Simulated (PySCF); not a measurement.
**C3H5BN2Si: core binding energies at several levels of theory**

Aim: compute the core binding energies of C3H5BN2Si (`N#CB(C#N)C[SiH3]`) at several levels, and see how far they spread and what each costs.

Programs: PySCF 2.14.0, with density-fitted response routines of our own. Each step states its level of theory. These are calculated values for one molecule in the gas phase, unless marked as measured. Atoms are numbered from 0 throughout.

### 1 The starting structure

12 atoms, charge 0, multiplicity 1; geometry from: PBE0-D3(BJ)/def2-SVP.

Bonds of the start (Å): N0–C1 1.16, C1–B2 1.54, B2–C3 1.54, C3–N4 1.16, B2–C5 1.53, C5–Si6 1.92, C5–H7 1.10, C5–H8 1.10, Si6–H9 1.49, Si6–H10 1.49, Si6–H11 1.49.

### 2 Core holes by ΔSCF: SCAN, X2C

Job settings and geometry (Å):

```
{"job": {"kind": "xps"}, "charge": 0, "multiplicity": 1}
N      1.207724     0.378632    -3.017028
C      1.081460     0.163791    -1.883715
B      0.883826    -0.140219    -0.384534
C      1.962352     0.375116     0.589872
N      2.754117     0.756795     1.347242
C     -0.373726    -0.846478     0.127592
Si    -1.677348     0.509941     0.511616
H     -0.848626    -1.500735    -0.619130
H     -0.223114    -1.370850     1.083657
H     -1.997608     1.264332    -0.733248
H     -1.140533     1.440578     1.544566
H     -2.897321    -0.177351     1.024624
```

Level: delta-SCF UKS SCAN, pcX-2 on the ionised atom, pcseg-1 elsewhere, spin-free X2C.

The run is started by

```bash
$ OMP_NUM_THREADS=1 python probes_run.py task.json out
```

One launch serves the whole session: the jobs run in the order shown.

Standard output:

```text
ground state, core basis on atom 0 (N), 158 functions
  cycle   1  E = -541.59139066  |g| = 5.15e-01
  cycle   2  E = -541.32526801  |g| = 1.17e+00
  cycle   3  E = -541.62761378  |g| = 3.63e-01
  cycle   4  E = -541.65912789  |g| = 5.57e-02
  cycle   5  E = -541.65991244  |g| = 2.13e-02
  cycle   6  E = -541.66003642  |g| = 7.88e-03
  cycle   7  E = -541.66003484  |g| = 7.57e-03
  cycle   8  E = -541.66004832  |g| = 7.16e-04
  cycle   9  E = -541.66004946  |g| = 1.67e-04
  E(ground) = -541.70041316 Eh
hole in N 1s of atom 0
  cycle   1  E = -526.03693408  |g| = 1.84e+00
  cycle   2  E = -521.51844878  |g| = 2.76e+00
  cycle   3  E = -526.08420159  |g| = 9.66e-01
  cycle   4  E = -526.34870922  |g| = 9.34e-01
  cycle   5  E = -526.61462289  |g| = 5.01e-01
  cycle   6  E = -526.70441453  |g| = 2.96e-01
  cycle   7  E = -526.74664211  |g| = 4.47e-02
  cycle   8  E = -526.74769096  |g| = 2.02e-02
  cycle   9  E = -526.74794198  |g| = 1.15e-02
  cycle  10  E = -526.74805106  |g| = 5.84e-03
  cycle  11  E = -526.74810335  |g| = 3.36e-03
  cycle  12  E = -526.74811581  |g| = 1.49e-03
  cycle  13  E = -526.74811724  |g| = 3.98e-04
  E(ion) = -526.78811850 Eh   <S^2> = 0.8246   hole on atom = 1.000   binding energy = 405.784 eV
ground state, core basis on atom 1 (C), 158 functions
  cycle   1  E = -541.64929491  |g| = 5.95e-02
  cycle   2  E = -541.64857877  |g| = 6.03e-02
  cycle   3  E = -541.64837778  |g| = 6.62e-02
  cycle   4  E = -541.64937635  |g| = 1.07e-02
  cycle   5  E = -541.64940017  |g| = 4.73e-03
  cycle   6  E = -541.64940558  |g| = 3.11e-04
  E(ground) = -541.69330365 Eh
hole in C 1s of atom 1
  cycle   1  E = -530.35763459  |g| = 1.50e+00
  cycle   2  E = -524.40687754  |g| = 2.69e+00
  cycle   3  E = -526.00655134  |g| = 1.83e+00
  cycle   4  E = -530.58134516  |g| = 8.59e-01
  cycle   5  E = -530.78500112  |g| = 4.35e-01
  cycle   6  E = -530.87206213  |g| = 2.49e-01
  cycle   7  E = -530.89608394  |g| = 1.29e-01
  cycle   8  E = -530.90188667  |g| = 6.81e-02
  cycle   9  E = -530.90474442  |g| = 1.78e-02
  cycle  10  E = -530.90500263  |g| = 6.33e-03
  cycle  11  E = -530.90508260  |g| = 4.42e-03
  cycle  12  E = -530.90515987  |g| = 2.17e-03
  cycle  13  E = -530.90517726  |g| = 8.23e-04
  cycle  14  E = -530.90517752  |g| = 2.71e-04
  E(ion) = -530.94681966 Eh   <S^2> = 0.8289   hole on atom = 1.000   binding energy = 292.427 eV
ground state, core basis on atom 2 (B), 158 functions
  cycle   1  E = -541.63892836  |g| = 5.98e-02
  cycle   2  E = -541.63525527  |g| = 1.30e-01
  cycle   3  E = -541.63905373  |g| = 3.74e-02
  cycle   4  E = -541.63933504  |g| = 1.23e-02
  cycle   5  E = -541.63936326  |g| = 6.78e-03
  cycle   6  E = -541.63937565  |g| = 5.46e-04
  cycle   7  E = -541.63937587  |g| = 2.00e-04
  E(ground) = -541.68264840 Eh
hole in B 1s of atom 2
  cycle   1  E = -533.94232817  |g| = 1.18e+00
  cycle   2  E = -531.23506421  |g| = 2.35e+00
  cycle   3  E = -534.05172739  |g| = 7.71e-01
  cycle   4  E = -534.16246022  |g| = 6.30e-01
  cycle   5  E = -534.24793811  |g| = 3.50e-01
  cycle   6  E = -534.36141194  |g| = 6.64e-02
  cycle   7  E = -534.36321864  |g| = 5.14e-02
  cycle   8  E = -534.36495087  |g| = 1.12e-02
  cycle   9  E = -534.36508890  |g| = 7.20e-03
  cycle  10  E = -534.36515524  |g| = 5.55e-03
  cycle  11  E = -534.36517301  |g| = 5.87e-03
  cycle  12  E = -534.36521025  |g| = 2.43e-03
  cycle  13  E = -534.36522077  |g| = 6.57e-04
  cycle  14  E = -534.36522234  |g| = 3.45e-04
  E(ion) = -534.40915903 Eh   <S^2> = 0.8316   hole on atom = 1.000   binding energy = 197.922 eV
ground state, core basis on atom 5 (C), 158 functions
  cycle   1  E = -541.64562394  |g| = 5.83e-02
  cycle   2  E = -541.64525268  |g| = 4.29e-02
  cycle   3  E = -541.64451137  |g| = 7.13e-02
  cycle   4  E = -541.64569746  |g| = 1.16e-02
  cycle   5  E = -541.64573156  |g| = 1.26e-03
  cycle   6  E = -541.64573288  |g| = 4.38e-04
  E(ground) = -541.68758658 Eh
hole in C 1s of atom 5
  cycle   1  E = -530.36896196  |g| = 1.51e+00
  cycle   2  E = -529.47869058  |g| = 1.91e+00
  cycle   3  E = -530.66970025  |g| = 7.63e-01
  cycle   4  E = -530.68196269  |g| = 7.48e-01
  cycle   5  E = -530.94857902  |g| = 7.62e-02
  cycle   6  E = -530.95105055  |g| = 2.53e-02
  cycle   7  E = -530.95137819  |g| = 6.54e-03
  cycle   8  E = -530.95140382  |g| = 1.81e-03
  cycle   9  E = -530.95140646  |g| = 7.89e-04
  cycle  10  E = -530.95140620  |g| = 1.16e-03
  cycle  11  E = -530.95140850  |g| = 3.14e-04
  E(ion) = -530.99149127 Eh   <S^2> = 0.7667   hole on atom = 1.000   binding energy = 291.056 eV
ground state, core basis on atom 6 (Si), 169 functions
  cycle   1  E = -541.73893026  |g| = 2.87e-01
  cycle   2  E = -541.73895230  |g| = 3.57e-02
  cycle   3  E = -541.73861644  |g| = 4.49e-02
  cycle   4  E = -541.73886546  |g| = 3.13e-02
  cycle   5  E = -541.73908369  |g| = 6.10e-03
  cycle   6  E = -541.73909171  |g| = 1.11e-03
  cycle   7  E = -541.73909405  |g| = 3.83e-04
  E(ground) = -541.73954693 Eh
hole in Si 1s of atom 6
  cycle   1  E = -472.77703361  |g| = 4.35e+00
  cycle   2  E = -472.96310556  |g| = 2.09e+00
  cycle   3  E = -473.43370912  |g| = 8.59e-01
  cycle   4  E = -473.50390170  |g| = 8.25e-01
  cycle   5  E = -473.80098648  |g| = 2.73e-01
  cycle   6  E = -473.83975287  |g| = 3.91e-02
  cycle   7  E = -473.84018690  |g| = 2.69e-02
  cycle   8  E = -473.84060284  |g| = 4.74e-03
  cycle   9  E = -473.84061407  |g| = 1.68e-03
  cycle  10  E = -473.84061347  |g| = 1.74e-03
  cycle  11  E = -473.84061538  |g| = 2.64e-04
  E(ion) = -473.84878260 Eh   <S^2> = 0.7525   hole on atom = 1.000   binding energy = 1847.402 eV
hole in Si 2p of atom 6
  cycle   1  E = -537.43525321  |g| = 1.23e+00
  cycle   2  E = -537.34118162  |g| = 1.06e+00
  cycle   3  E = -537.67537616  |g| = 4.21e-01
  cycle   4  E = -537.70578890  |g| = 3.49e-01
  cycle   5  E = -537.76143850  |g| = 6.84e-02
  cycle   6  E = -537.76386318  |g| = 2.02e-02
  cycle   7  E = -537.76408540  |g| = 5.68e-03
  cycle   8  E = -537.76410316  |g| = 1.30e-03
  cycle   9  E = -537.76410384  |g| = 3.85e-04
  E(ion) = -537.77572431 Eh   <S^2> = 0.7525   hole on atom = 1.002   binding energy = 107.861 eV
  2p3/2 = 107.633 eV   2p1/2 = 108.256 eV
```

Wall time 37 s (1 thread of AMD EPYC 7R43, shared host); peak memory 0.58 GiB.

Binding energies by hole, beside the orbital energy of the ground state; the difference holds orbital relaxation and, for a density functional, its self-interaction error:

```tsv
hole	stands for	environment	ΔSCF (eV; 2p as the shell's mean)	−ε (eV)	⟨S²⟩
N1s on N0	N0, N4	nitrile nitrogen	405.78	386.9	0.825
C1s on C1	C1, C3	nitrile carbon	292.43	274.9	0.829
B1s on B2	B2	boron bonded to 3 C	197.92	182.5	0.832
C1s on C5	C5	sp3 CH2 bonded to B and Si	291.06	274.5	0.767
Si1s on Si6	Si6	silicon bonded to C, 3 H	1847.40	1794.3	0.753
Si2p on Si6	Si6	silicon bonded to C, 3 H	107.84	97.2	0.753
```

Each hole run stands for the others of its class of like atoms.

With the spin-orbit splitting: Si6 2p3/2 107.63, 2p1/2 108.26 eV. The table gives each 2p level as the mean over the whole 2p shell (two parts 2p3/2, one part 2p1/2), which differs a little from the single hole in the log.

### 3 Core holes by ΔSCF: B3LYP, X2C

The job, as its differences from that of step 2:

```diff
@@ -1,2 +1,2 @@
-{"job": {"kind": "xps"}, "charge": 0, "multiplicity": 1}
+{"job": {"kind": "xps", "xc": "B3LYP"}, "charge": 0, "multiplicity": 1}
 N      1.207724     0.378632    -3.017028
```

Level: delta-SCF UKS B3LYP, pcX-2 on the ionised atom, pcseg-1 elsewhere, spin-free X2C.

Standard output:

```text
ground state, core basis on atom 0 (N), 158 functions
  cycle   1  E = -541.75835444  |g| = 5.12e-01
  cycle   2  E = -541.47873766  |g| = 1.22e+00
  cycle   3  E = -541.81830614  |g| = 1.79e-01
  cycle   4  E = -541.82541176  |g| = 5.50e-02
  cycle   5  E = -541.82614033  |g| = 1.47e-02
  cycle   6  E = -541.82619166  |g| = 6.83e-03
  cycle   7  E = -541.82620362  |g| = 1.82e-03
  cycle   8  E = -541.82620311  |g| = 1.54e-04
  E(ground) = -541.82618878 Eh
hole in N 1s of atom 0
  cycle   1  E = -526.21087619  |g| = 1.85e+00
  cycle   2  E = -522.39160461  |g| = 2.78e+00
  cycle   3  E = -526.52336379  |g| = 7.37e-01
  cycle   4  E = -526.68051510  |g| = 7.42e-01
  cycle   5  E = -526.87109007  |g| = 2.93e-01
  cycle   6  E = -526.89170017  |g| = 1.98e-01
  cycle   7  E = -526.90943069  |g| = 1.95e-02
  cycle   8  E = -526.90964984  |g| = 9.51e-03
  cycle   9  E = -526.90970493  |g| = 5.05e-03
  cycle  10  E = -526.90972570  |g| = 1.95e-03
  cycle  11  E = -526.90973470  |g| = 9.97e-04
  cycle  12  E = -526.90973657  |g| = 4.66e-04
  E(ion) = -526.90974082 Eh   <S^2> = 0.7801   hole on atom = 1.000   binding energy = 405.897 eV
ground state, core basis on atom 1 (C), 158 functions
  cycle   1  E = -541.81778945  |g| = 5.42e-02
  cycle   2  E = -541.81610734  |g| = 9.47e-02
  cycle   3  E = -541.81789391  |g| = 2.71e-02
  cycle   4  E = -541.81803600  |g| = 9.96e-03
  cycle   5  E = -541.81805689  |g| = 1.78e-03
  cycle   6  E = -541.81805805  |g| = 1.59e-04
  E(ground) = -541.81803649 Eh
hole in C 1s of atom 1
  cycle   1  E = -530.52785545  |g| = 1.51e+00
  cycle   2  E = -524.82863157  |g| = 2.70e+00
  cycle   3  E = -530.31112224  |g| = 1.05e+00
  cycle   4  E = -530.83190247  |g| = 7.34e-01
  cycle   5  E = -531.04579752  |g| = 2.00e-01
  cycle   6  E = -531.06309742  |g| = 5.10e-02
  cycle   7  E = -531.06440797  |g| = 2.35e-02
  cycle   8  E = -531.06468511  |g| = 1.22e-02
  cycle   9  E = -531.06476723  |g| = 6.94e-03
  cycle  10  E = -531.06481373  |g| = 3.12e-03
  cycle  11  E = -531.06484187  |g| = 1.59e-03
  cycle  12  E = -531.06485103  |g| = 5.79e-04
  cycle  13  E = -531.06485171  |g| = 1.96e-04
  E(ion) = -531.06483557 Eh   <S^2> = 0.7832   hole on atom = 1.000   binding energy = 292.610 eV
ground state, core basis on atom 2 (B), 158 functions
  cycle   1  E = -541.80840140  |g| = 3.43e-02
  cycle   2  E = -541.80831629  |g| = 2.48e-02
  cycle   3  E = -541.80827520  |g| = 2.93e-02
  cycle   4  E = -541.80845971  |g| = 6.03e-03
  cycle   5  E = -541.80846775  |g| = 2.09e-03
  cycle   6  E = -541.80846801  |g| = 1.84e-04
  E(ground) = -541.80851827 Eh
hole in B 1s of atom 2
  cycle   1  E = -534.09645962  |g| = 1.18e+00
  cycle   2  E = -531.81167016  |g| = 2.13e+00
  cycle   3  E = -534.27908499  |g| = 6.64e-01
  cycle   4  E = -534.40635793  |g| = 4.95e-01
  cycle   5  E = -534.50057825  |g| = 1.85e-01
  cycle   6  E = -534.52116790  |g| = 5.22e-02
  cycle   7  E = -534.52272497  |g| = 1.74e-02
  cycle   8  E = -534.52291562  |g| = 3.46e-03
  cycle   9  E = -534.52293300  |g| = 1.60e-03
  cycle  10  E = -534.52294074  |g| = 1.18e-03
  cycle  11  E = -534.52294285  |g| = 1.12e-03
  cycle  12  E = -534.52294312  |g| = 2.58e-04
  E(ion) = -534.52300084 Eh   <S^2> = 0.7726   hole on atom = 1.000   binding energy = 198.249 eV
ground state, core basis on atom 5 (C), 158 functions
  cycle   1  E = -541.81340673  |g| = 4.16e-02
  cycle   2  E = -541.81338086  |g| = 1.62e-02
  cycle   3  E = -541.81338512  |g| = 1.58e-02
  cycle   4  E = -541.81344527  |g| = 2.86e-03
  cycle   5  E = -541.81344781  |g| = 5.91e-04
  cycle   6  E = -541.81344845  |g| = 9.86e-05
  E(ground) = -541.81345546 Eh
hole in C 1s of atom 5
  cycle   1  E = -530.54382117  |g| = 1.52e+00
  cycle   2  E = -529.89760080  |g| = 1.80e+00
  cycle   3  E = -530.99324239  |g| = 5.21e-01
  cycle   4  E = -530.95299358  |g| = 5.97e-01
  cycle   5  E = -531.11639178  |g| = 4.38e-02
  cycle   6  E = -531.11724790  |g| = 1.14e-02
  cycle   7  E = -531.11731830  |g| = 2.37e-03
  cycle   8  E = -531.11732154  |g| = 9.53e-04
  cycle   9  E = -531.11732281  |g| = 1.21e-03
  cycle  10  E = -531.11732315  |g| = 3.11e-04
  E(ion) = -531.11742430 Eh   <S^2> = 0.7595   hole on atom = 1.000   binding energy = 291.054 eV
ground state, core basis on atom 6 (Si), 169 functions
  cycle   1  E = -541.87946637  |g| = 1.64e-01
  cycle   2  E = -541.87956092  |g| = 3.47e-02
  cycle   3  E = -541.87960482  |g| = 1.96e-02
  cycle   4  E = -541.87964671  |g| = 8.90e-03
  cycle   5  E = -541.87966256  |g| = 2.55e-03
  cycle   6  E = -541.87966559  |g| = 3.36e-04
  E(ground) = -541.87985812 Eh
hole in Si 1s of atom 6
  cycle   1  E = -472.95685772  |g| = 4.39e+00
  cycle   2  E = -473.33227948  |g| = 1.98e+00
  cycle   3  E = -473.84258838  |g| = 6.26e-01
  cycle   4  E = -473.90851270  |g| = 5.30e-01
  cycle   5  E = -474.02033771  |g| = 1.94e-01
  cycle   6  E = -474.03871610  |g| = 2.32e-02
  cycle   7  E = -474.03895649  |g| = 9.67e-03
  cycle   8  E = -474.03900900  |g| = 1.03e-03
  cycle   9  E = -474.03901001  |g| = 1.98e-04
  E(ion) = -474.03917090 Eh   <S^2> = 0.7519   hole on atom = 1.000   binding energy = 1846.039 eV
hole in Si 2p of atom 6
  cycle   1  E = -537.58501446  |g| = 1.22e+00
  cycle   2  E = -537.60749904  |g| = 9.72e-01
  cycle   3  E = -537.88450128  |g| = 2.62e-01
  cycle   4  E = -537.89216417  |g| = 2.37e-01
  cycle   5  E = -537.91627874  |g| = 4.74e-02
  cycle   6  E = -537.91741993  |g| = 1.18e-02
  cycle   7  E = -537.91749766  |g| = 1.48e-03
  cycle   8  E = -537.91749903  |g| = 4.30e-04
  E(ion) = -537.91769674 Eh   <S^2> = 0.7526   hole on atom = 1.002   binding energy = 107.816 eV
  2p3/2 = 107.585 eV   2p1/2 = 108.204 eV
```

It took 50 s on 1 thread of AMD EPYC 7R43, shared host; peak memory 0.73 GiB.

Binding energies by hole, beside the orbital energy of the ground state; the difference holds orbital relaxation and, for a density functional, its self-interaction error:

```tsv
hole	stands for	environment	ΔSCF (eV; 2p as the shell's mean)	−ε (eV)	⟨S²⟩
N1s on N0	N0, N4	nitrile nitrogen	405.90	390.8	0.780
C1s on C1	C1, C3	nitrile carbon	292.61	278.3	0.783
B1s on B2	B2	boron bonded to 3 C	198.25	186.1	0.773
C1s on C5	C5	sp3 CH2 bonded to B and Si	291.05	277.8	0.760
Si1s on Si6	Si6	silicon bonded to C, 3 H	1846.04	1803.8	0.752
Si2p on Si6	Si6	silicon bonded to C, 3 H	107.79	99.7	0.753
```

Each hole run stands for the others of its class of like atoms.

With the spin-orbit splitting: Si6 2p3/2 107.59, 2p1/2 108.20 eV. The table gives each 2p level as the mean over the whole 2p shell (two parts 2p3/2, one part 2p1/2), which differs a little from the single hole in the log.

(Continued in part 2 of 4.)
